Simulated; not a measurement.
# C4H8F2O: the cost of one run

Computed with an electronic-structure code, Gaussian basis. Level: the settings change from run to run.

### 1 The relaxed structure

The geometry comes from an earlier relaxation with PBE0-D4 in a triple-zeta def2 set; it is a stationary point, not always the lowest conformer.

SMILES `COCC(F)CF`, 15 atoms, charge 0, spin multiplicity 1.

Atoms are counted from 1 here; the program's logs count them from 0.

Bond lengths: C1–O2 1.409 Å, C1–H8 1.094 Å, C1–H9 1.090 Å, C1–H10 1.098 Å, O2–C3 1.401 Å, C3–C4 1.515 Å, C3–H11 1.099 Å, C3–H12 1.094 Å, C4–F5 1.390 Å, C4–C6 1.504 Å, C4–H13 1.097 Å, C6–F7 1.379 Å, C6–H14 1.092 Å, C6–H15 1.094 Å. Angles: O2–C1–H8 112.3°, O2–C1–H9 106.9°, O2–C1–H10 110.9°, H8–C1–H9 109.3°, H8–C1–H10 108.5°, H9–C1–H10 108.9°, C1–O2–C3 114.5°, O2–C3–C4 114.5°, O2–C3–H11 111.2°, O2–C3–H12 106.6°, C4–C3–H11 108.5°, C4–C3–H12 108.0°, H11–C3–H12 107.9°, C3–C4–F5 110.3°, C3–C4–C6 112.4°, C3–C4–H13 109.0°, F5–C4–C6 109.0°, F5–C4–H13 106.7° and more.

### 2 BLYP/pcseg-2

Set apart from the defaults: charge -1, multiplicity 2, restricted open-shell orbitals, atoms shaken by 0.03 Å, finite nuclei, relativity set to scalar.

The input, in.yaml:

```yaml
crystal:
  periodic: [false, false, false]
  atoms:
    - {symbol: C, position_ang: [-0.821867, 1.831823, -0.552951]}
    - {symbol: O, position_ang: [-0.460374, 0.508592, -1.205761]}
    - {symbol: C, position_ang: [-0.867506, -0.536222, -0.419386]}
    - {symbol: C, position_ang: [0.140157, -0.967615, 0.682454]}
    - {symbol: F, position_ang: [0.050581, -0.041336, 1.832779]}
    - {symbol: C, position_ang: [1.516048, -0.873059, 0.199522]}
    - {symbol: F, position_ang: [2.400867, -1.417764, 1.183007]}
    - {symbol: H, position_ang: [-0.193637, 2.004520, 0.305016]}
    - {symbol: H, position_ang: [-0.565007, 2.556292, -1.378723]}
    - {symbol: H, position_ang: [-1.850561, 1.879075, -0.356090]}
    - {symbol: H, position_ang: [-1.847840, -0.440142, 0.040059]}
    - {symbol: H, position_ang: [-0.877717, -1.401377, -1.135335]}
    - {symbol: H, position_ang: [-0.106485, -1.894773, 1.106033]}
    - {symbol: H, position_ang: [1.912167, 0.149552, 0.110655]}
    - {symbol: H, position_ang: [1.671359, -1.489166, -0.707788]}
basis:
  gaussian: {orbitals: pcseg-2, nuclear_model: gaussian}
total_charge: -1
magnetization: {spin_polarized: false, initial_magnetization: 1}
hamiltonian: {xc: {name: BLYP}, pseudopotentials: {relativity: scalar}}
```

Run with:

```bash
dft run in.yaml --threads 4 --pin off --events-out ev --progress --plain --max-ram 11315MiB
```

**Question.** How long does this run take on 4 threads of AMD EPYC, shared host, and how much memory does it need?

About 53 s, with a peak of 0.76 GiB.
